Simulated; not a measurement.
# Si2H7Br (built from SMILES [H][H].[SiH3][SiH2]Br): search for a transition state

Is there a first-order saddle for this four-centre ligand exchange, which should form Si1–H7, Br2–H6 and break Si1–Br2, H6–H7, and which two structures does it connect?

Program: an electronic-structure code, Gaussian basis. Level of theory: PBE0-D4, def2-SVP first, then def2-TZVP. These are calculated values, not measurements.

152 further runs of the same task are left out: 152 set aside as unsound or not needed.

## 1. The starting structure

The guess: 10 atoms, charge 0, spin multiplicity 1.

Atoms are counted from 1 here; the program's logs count them from 0.

Bond lengths: Si1–H3 1.454 Å, Si1–H4 1.479 Å, Si1–Si5 2.317 Å, Si5–H8 1.460 Å, Si5–H9 1.459 Å, Si5–H10 1.479 Å. Angles: H3–Si1–H4 103.7°, H3–Si1–Si5 131.9°, H4–Si1–Si5 119.3°, Si1–Si5–H8 111.0°, Si1–Si5–H9 110.0°, Si1–Si5–H10 106.7°, H8–Si5–H9 113.7°, H8–Si5–H10 107.8°, H9–Si5–H10 107.4°.

As a file:

```xyz
10
charge 0, multiplicity 1
Si   -0.1544   -1.0701    0.2437
Br    2.0029    0.5218   -1.2758
H     0.5402   -2.1110   -0.4963
H    -0.7069   -1.7826    1.4162
Si   -1.1211    0.9245   -0.4298
H     2.0960   -0.0054    0.8516
H     1.4799   -0.4354    1.3363
H    -0.4612    2.0647    0.1993
H    -1.1531    0.9966   -1.8868
H    -2.5223    0.8969    0.0416
```

Distances that are to change: Si1–H7 2.07 Å, Br2–H6 2.19 Å, Si1–Br2 3.08 Å, H6–H7 0.89 Å.

## 2. Relaxing the guess with the reacting distances held

File hold/in.yaml:

```yaml
crystal:
  periodic: [false, false, false]
  atoms:
    - {symbol: Si, position_ang: [-0.154400, -1.070100, 0.243700]}
    - {symbol: Br, position_ang: [2.002900, 0.521800, -1.275800]}
    - {symbol: H, position_ang: [0.540200, -2.111000, -0.496300]}
    - {symbol: H, position_ang: [-0.706900, -1.782600, 1.416200]}
    - {symbol: Si, position_ang: [-1.121100, 0.924500, -0.429800]}
    - {symbol: H, position_ang: [2.096000, -0.005400, 0.851600]}
    - {symbol: H, position_ang: [1.479900, -0.435400, 1.336300]}
    - {symbol: H, position_ang: [-0.461200, 2.064700, 0.199300]}
    - {symbol: H, position_ang: [-1.153100, 0.996600, -1.886800]}
    - {symbol: H, position_ang: [-2.522300, 0.896900, 0.041600]}
basis:
  gaussian: {orbitals: def2-SVP}
hamiltonian: {xc: pbe0, dispersion: d4}
relax: {f_tol: 0.04, max_steps: 150, escape_saddle: false, constraints: [{distance: [0, 6]}, {distance: [1, 5]}, {distance: [0, 1]}, {distance: [5, 6]}]}
```

On the command line:

```sh
dft run in.yaml --threads 4 --pin off --events-out ev --progress --plain --max-ram 9574MiB
```

Further steps of the session: Force constants to start from; Saddle search in the small basis; Saddle search in triple zeta; Checking the order of the point; Relaxing after a step of 0.30 Å one way along the mode; Relaxing after a step of 0.30 Å the other way along the mode.

Q: Predict the outcome of this session. Wanted: imaginary mode; barrier from the start side; barrier from the end side; energy of the step; pairs that change; zero-point energy at the saddle.

The runs gave:

```
                       quantity                                                       value
                 imaginary mode                                                   653i cm⁻¹
    barrier from the start side                                               46.3 kcal/mol
      barrier from the end side                                               30.1 kcal/mol
             energy of the step                                              +16.2 kcal/mol
              pairs that change  Si1–H7 formed, Br2–H6 formed, Si1–Br2 broken, H6–H7 broken
zero-point energy at the saddle                                                    1.548 eV
```

One imaginary mode, 653i cm⁻¹, makes this a first-order saddle. Going downhill both ways gives the intended start and end. At PBE0-D4/def2-TZVP the electronic barrier is 46.3 kcal/mol, about 78 kT at 298 K, and the step runs 16.2 kcal/mol uphill. These are plain relaxations, not an intrinsic reaction coordinate. The ends are the nearest minima, not always the lowest complexes.

Time and hardware: 160 of the runs behind this (inputs of 2 to 10 atoms) took 0.1 s to 2.8 min of wall time each (median 2.4 s), on 4 threads of Arm Neoverse V1. Of these: PBE0-D4/def2-SVP (5 runs, 10 atoms), 1.1 to 69 s each; PBE0-D4/def2-TZVP relaxation (4 runs, 2 to 8 atoms), 0.15 to 12 s each; PBE0-D4/def2-TZVP vibrational analysis (7 runs, 2 to 10 atoms), 0.2 s to 2.8 min each; PBE0-D4/def2-TZVP (2 runs, 10 atoms), 1.9 to 2.4 min each. Each time covers all that its run computed. The hosts were shared, and the program was a development build.
